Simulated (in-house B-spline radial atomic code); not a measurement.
# Db⁸⁹⁺: excited configurations in jj coupling

Aim: the energies of several excited configurations of Db⁸⁹⁺ above a reference configuration, each from its own self-consistent run.

Program: in-house B-spline radial atomic code version 1. Level of theory: Dirac-Hartree-Fock, average of configuration, Fermi nucleus, basis-set limit. These are calculated values, not measurements, unless marked.

## (1) The system

* element: dubnium (Z = 105)
* charge: +89
* electrons: 16
* configuration: 1s2 2s2 2p6 3s2 3p-2 3p+2
* Hamiltonian: Dirac-Coulomb
* nucleus: Fermi, rms radius 5.960 fm

In configurations, a minus sign after the shell means j = l − 1/2 and a plus sign j = l + 1/2; the count of electrons follows.

Settings, as recorded:

```ini
Z = 105
electrons = 16.0
configuration = 1s2 2s2 2p6 3s2 3p-2 3p+2
hamiltonian = dirac
method = hf
spin_polarised = False
nucleus = fermi
rms_radius = 5.959947587995139
mass_number = 268
atomic_mass = 268.125669
speed_of_light = 137.035999084
```

The reference is known from an earlier run: -28460.878887 hartree in all. Up to eight levels, counted from the top:

```
orbital  occupation  energy (eV)  <r> (bohr)
  1s1/2           2    -171084.0     0.01106
  2s1/2           2     -40851.1     0.04507
  2p1/2           2     -39943.8     0.03563
  2p3/2           4     -32212.0     0.04746
  3s1/2           2     -16145.6      0.1131
  3p1/2           2     -15803.0      0.1047
  3p3/2           2     -13708.6      0.1226
```

## (2) Run with 1s2 2s2 2p6 3s1 3p+4 7f-1

Changes to the settings of step 1:

```diff
@@ -2,3 +2,3 @@
 electrons = 16.0
-configuration = 1s2 2s2 2p6 3s2 3p-2 3p+2
+configuration = 1s2 2s2 2p6 3s1 3p+4 7f-1
 hamiltonian = dirac
```

Results of the run (chosen fields of its result record, rounded):

```text
{
  "status": "converged",
  "iterations": 7,
  "energy [hartree]": {"total": -27797.0316474, "kinetic": 39683.7165025, "nuclear": -69188.8112691, "coulomb": 1962.24391738, "exact_exchange": -254.180798195},
  "breit [hartree]": {"gaunt": 52.26702, "retardation": -4.644151, "frequency_dependence": -1.897685},
  "qed [hartree]": {"self_energy": 59.69444, "uehling": -18.77282, "wichmann_kroll": 1.13619},
  "recoil [hartree]": 0.03765391,
  "total_with_corrections [hartree]": -27709.2109939,
  "orbitals [hartree, bohr; first row names the columns]": [
    ["name", "occ", "eps", "<r>"],
    ["1s1/2", 2.0, -6303.0002, 0.011052],
    ["2s1/2", 2.0, -1511.8498, 0.045029],
    ["2p1/2", 2.0, -1478.2646, 0.035625],
    ["2p3/2", 4.0, -1194.8187, 0.047329],
    ["3s1/2", 1.0, -600.65423, 0.1127],
    ["3p3/2", 4.0, -509.60822, 0.12211],
    ["7f5/2", 1.0, -84.377445, 0.73154]
  ],
  "sum_r [bohr^k]": {"-1": 659.3892, "1": 1.705407, "2": 0.7091658},
  "energy_minus_base [hartree]": 663.84724,
  "energy_minus_base_with_corrections [hartree]": 660.53584
}
```

Wall time 0.26 s (1 thread, shared host).

energy_minus_base is the energy less that of the reference run.

## (3) Run with 1s2 2s2 2p-2 2p+3 3s2 3p+4 6p+1

Changes to the settings of step 2:

```diff
@@ -2,3 +2,3 @@
 electrons = 16.0
-configuration = 1s2 2s2 2p6 3s1 3p+4 7f-1
+configuration = 1s2 2s2 2p-2 2p+3 3s2 3p+4 6p+1
 hamiltonian = dirac
```

Main fields:

```text
{
  "status": "converged",
  "iterations": 7,
  "energy [hartree]": {"total": -27240.5882256, "kinetic": 39376.0141949, "nuclear": -68237.6192947, "coulomb": 1861.07719732, "exact_exchange": -240.06032308},
  "breit [hartree]": {"gaunt": 49.77801, "retardation": -4.272645, "frequency_dependence": -1.503815},
  "qed [hartree]": {"self_energy": 60.37869, "uehling": -19.15712, "wichmann_kroll": 1.157064},
  "recoil [hartree]": 0.03795811,
  "total_with_corrections [hartree]": -27154.1700789,
  "orbitals [hartree, bohr; first row names the columns]": [
    ["name", "occ", "eps", "<r>"],
    ["1s1/2", 2.0, -6314.7614, 0.011049],
    ["2s1/2", 2.0, -1518.6623, 0.044905],
    ["2p1/2", 2.0, -1487.3004, 0.035524],
    ["2p3/2", 3.0, -1202.3862, 0.047327],
    ["3s1/2", 2.0, -602.20918, 0.11238],
    ["3p3/2", 4.0, -511.65561, 0.12149],
    ["6p3/2", 1.0, -119.92366, 0.55059]
  ],
  "sum_r [bohr^k]": {"-1": 650.3406, "1": 1.586259, "2": 0.4553168},
  "energy_minus_base [hartree]": 1220.29066,
  "energy_minus_base_with_corrections [hartree]": 1215.57676
}
```

Run time: 0.21 s. Hardware: 1 thread, shared host.

## (4) Run with 1s2 2s2 2p-1 2p+4 3s2 3p+4 4p-1

Changes to the settings of step 3:

```diff
@@ -2,3 +2,3 @@
 electrons = 16.0
-configuration = 1s2 2s2 2p-2 2p+3 3s2 3p+4 6p+1
+configuration = 1s2 2s2 2p-1 2p+4 3s2 3p+4 4p-1
 hamiltonian = dirac
```

Main fields:

```text
{
  "status": "converged",
  "iterations": 13,
  "energy [hartree]": {"total": -27145.844937, "kinetic": 38473.3035533, "nuclear": -67250.4673889, "coulomb": 1866.18050633, "exact_exchange": -234.861607652},
  "breit [hartree]": {"gaunt": 47.48788, "retardation": -4.376473, "frequency_dependence": -1.941761},
  "qed [hartree]": {"self_energy": 60.1295, "uehling": -18.89431, "wichmann_kroll": 1.137932},
  "recoil [hartree]": 0.0397203,
  "total_with_corrections [hartree]": -27062.2624463,
  "orbitals [hartree, bohr; first row names the columns]": [
    ["name", "occ", "eps", "<r>"],
    ["1s1/2", 2.0, -6320.3932, 0.011043],
    ["2s1/2", 2.0, -1517.8119, 0.044861],
    ["2p1/2", 1.0, -1469.0195, 0.036719],
    ["2p3/2", 4.0, -1200.8943, 0.047113],
    ["3s1/2", 2.0, -599.89055, 0.11237],
    ["3p3/2", 4.0, -509.53818, 0.12161],
    ["4p1/2", 1.0, -327.58525, 0.20573]
  ],
  "sum_r [bohr^k]": {"-1": 640.9345, "1": 1.253877, "2": 0.1647214},
  "energy_minus_base [hartree]": 1315.03395,
  "energy_minus_base_with_corrections [hartree]": 1307.48439
}
```

It took 0.3 s on 1 thread, shared host.

## (5) 1s2 2s2 2p-1 2p+4 3s2 3p-2 3p+2 5p-1

Changes to the settings of step 4:

```diff
@@ -2,3 +2,3 @@
 electrons = 16.0
-configuration = 1s2 2s2 2p-1 2p+4 3s2 3p+4 4p-1
+configuration = 1s2 2s2 2p-1 2p+4 3s2 3p-2 3p+2 5p-1
 hamiltonian = dirac
```

Main fields:

```text
{
  "status": "converged",
  "iterations": 13,
  "energy [hartree]": {"total": -27183.0900117, "kinetic": 38955.435662, "nuclear": -67775.1289336, "coulomb": 1867.56945793, "exact_exchange": -230.966198052},
  "breit [hartree]": {"gaunt": 48.38462, "retardation": -4.29827, "frequency_dependence": -1.643803},
  "qed [hartree]": {"self_energy": 60.26946, "uehling": -19.06389, "wichmann_kroll": 1.149948},
  "recoil [hartree]": 0.03845861,
  "total_with_corrections [hartree]": -27098.2534812,
  "orbitals [hartree, bohr; first row names the columns]": [
    ["name", "occ", "eps", "<r>"],
    ["1s1/2", 2.0, -6317.507, 0.011046],
    ["2s1/2", 2.0, -1517.2569, 0.04489],
    ["2p1/2", 1.0, -1482.416, 0.036636],
    ["2p3/2", 4.0, -1200.0759, 0.047183],
    ["3s1/2", 2.0, -600.39275, 0.11239],
    ["3p1/2", 2.0, -588.20025, 0.10378],
    ["3p3/2", 2.0, -510.36098, 0.12164],
    ["5p1/2", 1.0, -196.33147, 0.34258]
  ],
  "sum_r [bohr^k]": {"-1": 645.9344, "1": 1.355424, "2": 0.2404049},
  "energy_minus_base [hartree]": 1277.78888,
  "energy_minus_base_with_corrections [hartree]": 1271.49335
}
```

Wall time 0.35 s (1 thread, shared host).

## (6) 1s2 2s2 2p-2 2p+3 3s2 3p+4 7p-1

Changes to the settings of step 5:

```diff
@@ -2,3 +2,3 @@
 electrons = 16.0
-configuration = 1s2 2s2 2p-1 2p+4 3s2 3p-2 3p+2 5p-1
+configuration = 1s2 2s2 2p-2 2p+3 3s2 3p+4 7p-1
 hamiltonian = dirac
```

Main fields:

```text
{
  "status": "converged",
  "iterations": 7,
  "energy [hartree]": {"total": -27213.2601866, "kinetic": 39362.0820839, "nuclear": -68188.6476849, "coulomb": 1853.24031635, "exact_exchange": -239.934901978},
  "breit [hartree]": {"gaunt": 49.77358, "retardation": -4.261661, "frequency_dependence": -1.487941},
  "qed [hartree]": {"self_energy": 60.37645, "uehling": -19.16377, "wichmann_kroll": 1.157518},
  "recoil [hartree]": 0.03788049,
  "total_with_corrections [hartree]": -27126.8281298,
  "orbitals [hartree, bohr; first row names the columns]": [
    ["name", "occ", "eps", "<r>"],
    ["1s1/2", 2.0, -6315.292, 0.011049],
    ["2s1/2", 2.0, -1519.2044, 0.044904],
    ["2p1/2", 2.0, -1487.886, 0.035522],
    ["2p3/2", 3.0, -1202.9155, 0.047327],
    ["3s1/2", 2.0, -602.68805, 0.11238],
    ["3p3/2", 4.0, -512.11795, 0.12149],
    ["7p1/2", 1.0, -92.595542, 0.71645]
  ],
  "sum_r [bohr^k]": {"-1": 649.8743, "1": 1.752089, "2": 0.6902085},
  "energy_minus_base [hartree]": 1247.6187,
  "energy_minus_base_with_corrections [hartree]": 1242.9187
}
```

Wall time 0.21 s (1 thread, shared host).

## (7) 1s2 2s2 2p6 3s2 3p-1 3p+3

Changes to the settings of step 6:

```diff
@@ -2,3 +2,3 @@
 electrons = 16.0
-configuration = 1s2 2s2 2p-2 2p+3 3s2 3p+4 7p-1
+configuration = 1s2 2s2 2p6 3s2 3p-1 3p+3
 hamiltonian = dirac
```

Main fields:

```text
{
  "status": "converged",
  "iterations": 7,
  "energy [hartree]": {"total": -28384.3586181, "kinetic": 40812.1362213, "nuclear": -71034.4375613, "coulomb": 2099.84138001, "exact_exchange": -261.898658173},
  "breit [hartree]": {"gaunt": 53.92368, "retardation": -4.769863, "frequency_dependence": -1.729522},
  "qed [hartree]": {"self_energy": 60.86337, "uehling": -19.22272, "wichmann_kroll": 1.162661},
  "recoil [hartree]": 0.03775174,
  "total_with_corrections [hartree]": -28294.0932647,
  "orbitals [hartree, bohr; first row names the columns]": [
    ["name", "occ", "eps", "<r>"],
    ["1s1/2", 2.0, -6290.0389, 0.011054],
    ["2s1/2", 2.0, -1502.6441, 0.045048],
    ["2p1/2", 2.0, -1468.7837, 0.035658],
    ["2p3/2", 4.0, -1185.2782, 0.047438],
    ["3s1/2", 2.0, -593.94847, 0.11309],
    ["3p1/2", 1.0, -581.84004, 0.10455],
    ["3p3/2", 3.0, -504.21095, 0.12255]
  ],
  "sum_r [bohr^k]": {"-1": 676.9778, "1": 1.071652, "2": 0.1143704},
  "energy_minus_base [hartree]": 76.5202692,
  "energy_minus_base_with_corrections [hartree]": 75.6535694
}
```

It took 0.18 s on 1 thread, shared host.

## (8) 1s2 2s2 2p6 3s2 3p+4

Changes to the settings of step 7:

```diff
@@ -2,3 +2,3 @@
 electrons = 16.0
-configuration = 1s2 2s2 2p6 3s2 3p-1 3p+3
+configuration = 1s2 2s2 2p6 3s2 3p+4
 hamiltonian = dirac
```

Main fields:

```text
{
  "status": "converged",
  "iterations": 7,
  "energy [hartree]": {"total": -28307.1777301, "kinetic": 40486.4809886, "nuclear": -70612.8239352, "coulomb": 2087.50516424, "exact_exchange": -268.339947655},
  "breit [hartree]": {"gaunt": 53.31101, "retardation": -4.777019, "frequency_dependence": -1.879968},
  "qed [hartree]": {"self_energy": 60.77678, "uehling": -19.13065, "wichmann_kroll": 1.156103},
  "recoil [hartree]": 0.03843809,
  "total_with_corrections [hartree]": -28217.6830419,
  "orbitals [hartree, bohr; first row names the columns]": [
    ["name", "occ", "eps", "<r>"],
    ["1s1/2", 2.0, -6292.8705, 0.011053],
    ["2s1/2", 2.0, -1504.0416, 0.045029],
    ["2p1/2", 2.0, -1469.6658, 0.035656],
    ["2p3/2", 4.0, -1186.7939, 0.047379],
    ["3s1/2", 2.0, -594.55971, 0.11305],
    ["3p3/2", 4.0, -504.64047, 0.1225]
  ],
  "sum_r [bohr^k]": {"-1": 672.9607, "1": 1.089082, "2": 0.1188191},
  "energy_minus_base [hartree]": 153.701157,
  "energy_minus_base_with_corrections [hartree]": 152.063792
}
```

It took 0.15 s on 1 thread, shared host.

## (9) All configurations in order

| net move | configuration | energy above the reference (eV) | with Breit, QED, recoil (eV) | largest <r> (bohr) |
| --- | --- | --- | --- | --- |
| 3p1/2 → 3p3/2 | 1s2 2s2 2p6 3s2 3p-1 3p+3 | 2082.22 | 2058.64 | 0.123 |
| 2×3p1/2 → 2×3p3/2 | 1s2 2s2 2p6 3s2 3p+4 | 4182.42 | 4137.87 | 0.122 |
| 2×3p1/2, 3s → 2×3p3/2, 7f5/2 | 1s2 2s2 2p6 3s1 3p+4 7f-1 | 18064.2 | 17974.1 | 0.732 |
| 2p3/2, 2×3p1/2 → 2×3p3/2, 6p3/2 | 1s2 2s2 2p-2 2p+3 3s2 3p+4 6p+1 | 33205.8 | 33077.5 | 0.551 |
| 2p3/2, 2×3p1/2 → 2×3p3/2, 7p1/2 | 1s2 2s2 2p-2 2p+3 3s2 3p+4 7p-1 | 33949.4 | 33821.5 | 0.716 |
| 2p1/2 → 5p1/2 | 1s2 2s2 2p-1 2p+4 3s2 3p-2 3p+2 5p-1 | 34770.4 | 34599.1 | 0.343 |
| 2p1/2, 2×3p1/2 → 2×3p3/2, 4p1/2 | 1s2 2s2 2p-1 2p+4 3s2 3p+4 4p-1 | 35783.9 | 35578.5 | 0.206 |

The energies run from 2082.22 eV (3p1/2 → 3p3/2) to 35783.9 eV (2p1/2, 2×3p1/2 → 2×3p3/2, 4p1/2). Koopmans' estimate of the ionisation threshold is 13708.6 eV; 5 configurations exceed it by over 2 % and could autoionise. Two partly filled shells share a symmetry and can mix in the average, which may lower the energy, for: 2p3/2, 2×3p1/2 → 2×3p3/2, 6p3/2; 2p1/2 → 5p1/2; 2p1/2, 2×3p1/2 → 2×3p3/2, 4p1/2. These are averages over configurations, without correlation, not spectroscopic levels.
